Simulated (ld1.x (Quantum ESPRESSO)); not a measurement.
# Radium: generating and testing a TM potential, part 2 of 2

Do these settings give a usable potential? It is generated, then checked for transferability, scattering, ghosts and hardness.

ld1.x (Quantum ESPRESSO) 7.5; PBE, scalar-relativistic. Earlier steps stand in the parts before.

**3. Testing the new file in other configurations**

Ra.test.in

```
 &input
   title='Ra', zed=88., rel=1, dft='PBE', iswitch=2,
   config='[Rn] 6d0 7s2 7p0'
 /
 &test
   file_pseudo='Ra.UPF', nconf=8,
   configts(1)='6d0 7s2 7p0',
   configts(2)='6d0 7s1 7p0',
   configts(3)='6d0 7s1.5 7p0',
   configts(4)='6d0 7s1 7p1',
   configts(5)='6d0 7s0 7p2',
   configts(6)='6d1 7s0 7p0',
   configts(7)='6d0 7s0 7p1',
   configts(8)='6d0.5 7s1.5 7p0'
 /
```

Run with:

```
$ ld1.x < Ra.test.in > Ra.test.out
```

Ra.test.out, the pseudopotential blocks:

```text
     ---------------------- Testing the pseudopotential ----------------------

     Ra
     scalar relativistic calculation

     atomic number is 88.00   valence charge is  2.00
     dft =PBE   lsd =0 sic =0 latt =0  beta=0.20 tr2=1.0E-14
     mesh =1287 r(mesh) =  99.25211 xmin = -7.00 dx = 0.01250

     n l     nl             e AE (Ry)        e PS (Ry)    De AE-PS (Ry)
     3 2     6D   1( 0.00)       -0.09640       -0.09640       -0.00000
     1 0     7S   1( 2.00)       -0.24118       -0.24118        0.00000
     2 1     7P   1( 0.00)       -0.07414       -0.07414       -0.00000

     eps = 3.3E-15  iter =  3

     Etot =  -49948.629694 Ry,  -24974.314847 Ha, -679585.727526 eV
     Etotps =    -1.111042 Ry,      -0.555521 Ha,     -15.116490 eV

     Ekin =       0.255501 Ry,       0.127751 Ha,       3.476271 eV
     Encl =      -2.075950 Ry,      -1.037975 Ha,     -28.244733 eV
     Ehrt =       0.759353 Ry,       0.379677 Ha,      10.331527 eV
     Ecxc =      -0.450371 Ry,      -0.225185 Ha,      -6.127604 eV
     Epseu=       0.400424 Ry,       0.200212 Ha,       5.448048 eV

     ---------------------- End of pseudopotential test ----------------------

     ---------------------- Testing the pseudopotential ----------------------

     Ra
     scalar relativistic calculation

     atomic number is 88.00   valence charge is  2.00
     dft =PBE   lsd =0 sic =0 latt =0  beta=0.20 tr2=1.0E-14
     mesh =1287 r(mesh) =  99.25211 xmin = -7.00 dx = 0.01250

     n l     nl             e AE (Ry)        e PS (Ry)    De AE-PS (Ry)
     3 2     6D   1( 0.00)       -0.44988       -0.44043       -0.00945  !
     1 0     7S   1( 1.00)       -0.56642       -0.56219       -0.00422
     2 1     7P   1( 0.00)       -0.34223       -0.33944       -0.00279

     eps = 9.5E-15  iter = 29

     Etot =  -49948.229465 Ry,  -24974.114732 Ha, -679580.282135 eV
     Etotps =    -0.711592 Ry,      -0.355796 Ha,      -9.681697 eV
     dEtot_ae =       0.400229 Ry
     dEtot_ps =       0.399450 Ry,   Delta E=       0.000779 Ry

     Ekin =       0.160660 Ry,       0.080330 Ha,       2.185894 eV
     Encl =      -1.140908 Ry,      -0.570454 Ha,     -15.522844 eV
     Ehrt =       0.207421 Ry,       0.103711 Ha,       2.822107 eV
     Ecxc =      -0.201765 Ry,      -0.100882 Ha,      -2.745147 eV
     Epseu=       0.263000 Ry,       0.131500 Ha,       3.578293 eV

     ---------------------- End of pseudopotential test ----------------------

     ---------------------- Testing the pseudopotential ----------------------

     Ra
     scalar relativistic calculation

     atomic number is 88.00   valence charge is  2.00
     dft =PBE   lsd =0 sic =0 latt =0  beta=0.20 tr2=1.0E-14
     mesh =1287 r(mesh) =  99.25211 xmin = -7.00 dx = 0.01250

     n l     nl             e AE (Ry)        e PS (Ry)    De AE-PS (Ry)
     3 2     6D   1( 0.00)       -0.26505       -0.26329       -0.00176
     1 0     7S   1( 1.50)       -0.39858       -0.39830       -0.00028
     2 1     7P   1( 0.00)       -0.20243       -0.20237       -0.00007

     eps = 7.6E-15  iter = 22

     Etot =  -49948.470269 Ry,  -24974.235134 Ha, -679583.558436 eV
     Etotps =    -0.951590 Ry,      -0.475795 Ha,     -12.947046 eV
     dEtot_ae =       0.159425 Ry
     dEtot_ps =       0.159451 Ry,   Delta E=      -0.000026 Ry

     Ekin =       0.216792 Ry,       0.108396 Ha,       2.949607 eV
     Encl =      -1.639006 Ry,      -0.819503 Ha,     -22.299810 eV
     Ehrt =       0.448468 Ry,       0.224234 Ha,       6.101720 eV
     Ecxc =      -0.326551 Ry,      -0.163275 Ha,      -4.442951 eV
     Epseu=       0.348706 Ry,       0.174353 Ha,       4.744388 eV

     ---------------------- End of pseudopotential test ----------------------

     ---------------------- Testing the pseudopotential ----------------------

     Ra
     scalar relativistic calculation

     atomic number is 88.00   valence charge is  2.00
     dft =PBE   lsd =0 sic =0 latt =0  beta=0.20 tr2=1.0E-14
     mesh =1287 r(mesh) =  99.25211 xmin = -7.00 dx = 0.01250

     n l     nl             e AE (Ry)        e PS (Ry)    De AE-PS (Ry)
     3 2     6D   1( 0.00)       -0.16180       -0.15262       -0.00918  !
     1 0     7S   1( 1.00)       -0.29543       -0.29283       -0.00260
     2 1     7P   1( 1.00)       -0.11853       -0.12050        0.00197

     eps = 8.8E-15  iter = 40

     Etot =  -49948.457627 Ry,  -24974.228813 Ha, -679583.386435 eV
     Etotps =    -0.941211 Ry,      -0.470605 Ha,     -12.805827 eV
     dEtot_ae =       0.172067 Ry
     dEtot_ps =       0.169831 Ry,   Delta E=       0.002236 Ry

     Ekin =       0.294896 Ry,       0.147448 Ha,       4.012271 eV
     Encl =      -1.757998 Ry,      -0.878999 Ha,     -23.918780 eV
     Ehrt =       0.638551 Ry,       0.319275 Ha,       8.687926 eV
     Ecxc =      -0.378388 Ry,      -0.189194 Ha,      -5.148229 eV
     Epseu=       0.261727 Ry,       0.130864 Ha,       3.560984 eV

     ---------------------- End of pseudopotential test ----------------------

     ---------------------- Testing the pseudopotential ----------------------

     Ra
     scalar relativistic calculation

     atomic number is 88.00   valence charge is  2.00
     dft =PBE   lsd =0 sic =0 latt =0  beta=0.20 tr2=1.0E-14
     mesh =1287 r(mesh) =  99.25211 xmin = -7.00 dx = 0.01250

     n l     nl             e AE (Ry)        e PS (Ry)    De AE-PS (Ry)
     3 2     6D   1( 0.00)       -0.21885       -0.17595       -0.04290  !
     1 0     7S   1( 0.00)       -0.33993       -0.32089       -0.01904  !
     2 1     7P   1( 2.00)       -0.15347       -0.15432        0.00084

     eps = 5.9E-15  iter = 18

     Etot =  -49948.276131 Ry,  -24974.138065 Ha, -679580.917059 eV
     Etotps =    -0.770490 Ry,      -0.385245 Ha,     -10.483048 eV
     dEtot_ae =       0.353563 Ry
     dEtot_ps =       0.340552 Ry,   Delta E=       0.013011 Ry

     Ekin =       0.335950 Ry,       0.167975 Ha,       4.570829 eV
     Encl =      -1.428064 Ry,      -0.714032 Ha,     -19.429799 eV
     Ehrt =       0.563701 Ry,       0.281851 Ha,       7.669547 eV
     Ecxc =      -0.348808 Ry,      -0.174404 Ha,      -4.745777 eV
     Epseu=       0.106731 Ry,       0.053366 Ha,       1.452151 eV

     ---------------------- End of pseudopotential test ----------------------

     ---------------------- Testing the pseudopotential ----------------------

     Ra
     scalar relativistic calculation

     atomic number is 88.00   valence charge is  2.00
     dft =PBE   lsd =0 sic =0 latt =0  beta=0.20 tr2=1.0E-14
     mesh =1287 r(mesh) =  99.25211 xmin = -7.00 dx = 0.01250

     n l     nl             e AE (Ry)        e PS (Ry)    De AE-PS (Ry)
     3 2     6D   1( 1.00)       -0.40653       -0.41343        0.00690  !
     1 0     7S   1( 0.00)       -0.53072       -0.51257       -0.01815  !
     2 1     7P   1( 0.00)       -0.31751       -0.29901       -0.01850  !

     eps = 2.5E-15  iter = 10

     Etot =  -49948.109350 Ry,  -24974.054675 Ha, -679578.647888 eV
     Etotps =    -0.603905 Ry,      -0.301953 Ha,      -8.216550 eV
     dEtot_ae =       0.520344 Ry
     dEtot_ps =       0.507136 Ry,   Delta E=       0.013207 Ry

     Ekin =       1.016707 Ry,       0.508353 Ha,      13.832997 eV
     Encl =      -1.724152 Ry,      -0.862076 Ha,     -23.458277 eV
     Ehrt =       0.259624 Ry,       0.129812 Ha,       3.532368 eV
     Ecxc =      -0.242894 Ry,      -0.121447 Ha,      -3.304746 eV
     Epseu=       0.086810 Ry,       0.043405 Ha,       1.181107 eV

     ---------------------- End of pseudopotential test ----------------------

     ---------------------- Testing the pseudopotential ----------------------

     Ra
     scalar relativistic calculation

     atomic number is 88.00   valence charge is  2.00
     dft =PBE   lsd =0 sic =0 latt =0  beta=0.20 tr2=1.0E-14
     mesh =1287 r(mesh) =  99.25211 xmin = -7.00 dx = 0.01250

     n l     nl             e AE (Ry)        e PS (Ry)    De AE-PS (Ry)
     3 2     6D   1( 0.00)       -0.51430       -0.45289       -0.06141  !
     1 0     7S   1( 0.00)       -0.61904       -0.58760       -0.03144  !
     2 1     7P   1( 1.00)       -0.39418       -0.39081       -0.00337

     eps = 5.7E-15  iter = 21

     Etot =  -49948.004637 Ry,  -24974.002319 Ha, -679577.223198 eV
     Etotps =    -0.499621 Ry,      -0.249811 Ha,      -6.797691 eV
     dEtot_ae =       0.625057 Ry
     dEtot_ps =       0.611421 Ry,   Delta E=       0.013636 Ry

     Ekin =       0.204479 Ry,       0.102240 Ha,       2.782082 eV
     Encl =      -0.772546 Ry,      -0.386273 Ha,     -10.511024 eV
     Ehrt =       0.154370 Ry,       0.077185 Ha,       2.100309 eV
     Ecxc =      -0.157087 Ry,      -0.078544 Ha,      -2.137283 eV
     Epseu=       0.071163 Ry,       0.035582 Ha,       0.968226 eV

     ---------------------- End of pseudopotential test ----------------------

     ---------------------- Testing the pseudopotential ----------------------

     Ra
     scalar relativistic calculation

     atomic number is 88.00   valence charge is  2.00
     dft =PBE   lsd =0 sic =0 latt =0  beta=0.20 tr2=1.0E-14
     mesh =1287 r(mesh) =  99.25211 xmin = -7.00 dx = 0.01250

     n l     nl             e AE (Ry)        e PS (Ry)    De AE-PS (Ry)
     3 2     6D   1( 0.50)       -0.08846       -0.09468        0.00622  !
     1 0     7S   1( 1.50)       -0.23432       -0.23319       -0.00113
     2 1     7P   1( 0.00)       -0.07231       -0.07127       -0.00105

     eps = 6.6E-15  iter = 25

     Etot =  -49948.557130 Ry,  -24974.278565 Ha, -679584.740251 eV
     Etotps =    -1.040754 Ry,      -0.520377 Ha,     -14.160184 eV
     dEtot_ae =       0.072563 Ry
     dEtot_ps =       0.070287 Ry,   Delta E=       0.002276 Ry

     Ekin =       0.565653 Ry,       0.282826 Ha,       7.696098 eV
     Encl =      -2.260053 Ry,      -1.130026 Ha,     -30.749583 eV
     Ehrt =       0.775109 Ry,       0.387555 Ha,      10.545895 eV
     Ecxc =      -0.451460 Ry,      -0.225730 Ha,      -6.142425 eV
     Epseu=       0.329997 Ry,       0.164998 Ha,       4.489832 eV

     ---------------------- End of pseudopotential test ----------------------
```

The tests as a table, with energies relative to 6d0 7s2 7p0.

```csv
valence configuration,charge,ΔE all-electron (eV),error AE − PS (meV)
6d0 7s1 7p0,+1,5.445,+11
6d0 7s1.5 7p0,+0.5,2.169,-0.4
6d0 7s1 7p1,0,2.341,+30
6d0 7s0 7p2,0,4.810,+177
6d1 7s0 7p0,+1,7.080,+180
6d0 7s0 7p1,+1,8.504,+186
6d0.5 7s1.5 7p0,0,0.987,+31
```

**4. Logarithmic derivatives**

Taken from the files of the generation run. The phase is arctan(r·u′/u) with u = r·R, unwrapped, with energies in Ry. A pole is an energy at which the radial function vanishes at the test radius. The pseudo phase is shifted by a multiple of π to meet the all-electron one at the reference energy. Levels narrower than the energy grid can be missing from the poles. The last column is the largest difference on the grid between −1 and +1 Ry.

| channel | radius (bohr) | reference (Ry) | poles AE | poles PS | window around the reference with phases within 0.05 rad (Ry) | largest difference near zero (rad) |
| --- | --- | --- | --- | --- | --- | --- |
| s | 4.56 | -0.24 | 0.44, 3.53 | -1.73, 0.41, 2.22 | -1.7 to 0.9 | 0.050 |
| p | 4.56 | -0.07 | -1.19, 1.20, 4.58 | -0.29, 1.52, 3.91 | -0.2 to 0.1 | 3.095 |
| d | 4.56 | -0.10 | 0.21, 2.51 | 0.21, 2.39 | below 1.0 | 0.022 |

Phases (rad) along the scan:

| E (Ry) | p AE | p PS | d AE | d PS |
| --- | --- | --- | --- | --- |
| -2.00 | 1.397 | 1.402 | 1.410 | 1.410 |
| -1.52 | 1.349 | 1.372 | 1.384 | 1.384 |
| -1.04 | -1.754 | 1.321 | 1.338 | 1.338 |
| -0.56 | -1.884 | 1.202 | 1.214 | 1.213 |
| -0.08 | -2.283 | -2.283 | -0.810 | -0.810 |
| 0.40 | -4.244 | -4.123 | -1.690 | -1.692 |
| 0.88 | -4.628 | -4.566 | -2.038 | -2.059 |
| 1.36 | -4.745 | -4.687 | -4.100 | -4.176 |
| 1.84 | -4.840 | -4.760 | -4.572 | -4.593 |
| 2.32 | -5.042 | -4.847 | -4.684 | -4.702 |
| 2.80 | -6.847 | -5.195 | -4.751 | -4.778 |
| 3.28 | -7.649 | -7.630 | -4.824 | -4.897 |
| 3.76 | -7.771 | -7.825 | -4.985 | -5.830 |
| 4.24 | -7.826 | -7.911 | -6.622 | -7.636 |
| 4.72 | -7.865 | -8.039 | -7.643 | -7.778 |

**5. Cutoff and ghost test in a Bessel basis**

A separate test, outside the generator: the pseudo-atom's Hamiltonian at the reference potential is diagonalised in spherical Bessel functions j_l(qr) that vanish at 20 bohr, with q² up to the cutoff.

All-electron valence levels (Ry): 7s -0.2412, 7p -0.0741, 6d -0.0964. The lowest levels of each channel (Ry) by cutoff; the last column sums, over occupied levels, occupation times the distance from the level at 400 Ry. A positive value at high cutoff is not a bound level.

| cutoff (Ry) | s #1 | s #2 | p #1 | p #2 | d #1 | f #1 | Σ f·Δε (mRy) |
| --- | --- | --- | --- | --- | --- | --- | --- |
| 6 | -1.5570 | -0.2407 | -0.1013 | -0.0047 | -0.0937 | 0.0832 | 0.9 |
| 8 | -1.7040 | -0.2411 | -0.2007 | -0.0671 | -0.0963 | 0.0832 | 0.2 |
| 10 | -1.7250 | -0.2411 | -0.2601 | -0.0715 | -0.0964 | 0.0832 | 0.2 |
| 400 | -1.7326 | -0.2412 | -0.3024 | -0.0740 | -0.0964 | 0.0832 | 0.0 |

The sum stays within 10 mRy from 6 Ry or less and within 1 mRy from 6 Ry or less. The sum leaves out empty levels, which can need more. Ghost test: ghost states, bound below the all-electron valence or empty levels of the same l: s at -23.6 eV, p at -4.1 eV.

**6. Outcome**

What follows sums up all 2 parts.

| quantity | value |
| --- | --- |
| cutoffs for 10 and 1 mRy, occupied levels | 6 Ry or less and 6 Ry or less |
| bound ghosts | s at -23.57 eV, p at -4.11 eV |
| largest test error (AE − PS) | +186 meV, for 6d0 7s0 7p1 |
| largest phase difference near zero energy, channels read | 3.095 rad |

In words: It has a bound ghost (s, p), a state that the atom doesn't have, and that rules the file out. By total energies transferability is poor: the largest error is 186 meV on 8.5 eV, for 6d0 7s0 7p1. By its cutoff, 6 Ry or less for the looser tolerance, it is soft on the atom at that tolerance. That counts occupied waves only; other projectors can need more. Near zero energy the largest phase difference among the channels read is 3.09 rad, in the p channel. A step near π is an extra or missing state, not a misfit of shape. The pseudo curves have poles with no partner nearby in the atom's: s at -1.73 Ry, p at -0.29 Ry. All of this concerns the isolated atom, not yet a solid.

The run behind this took 1.8 s (wall time) on one thread of Arm Neoverse V2. The machine was shared with other jobs.
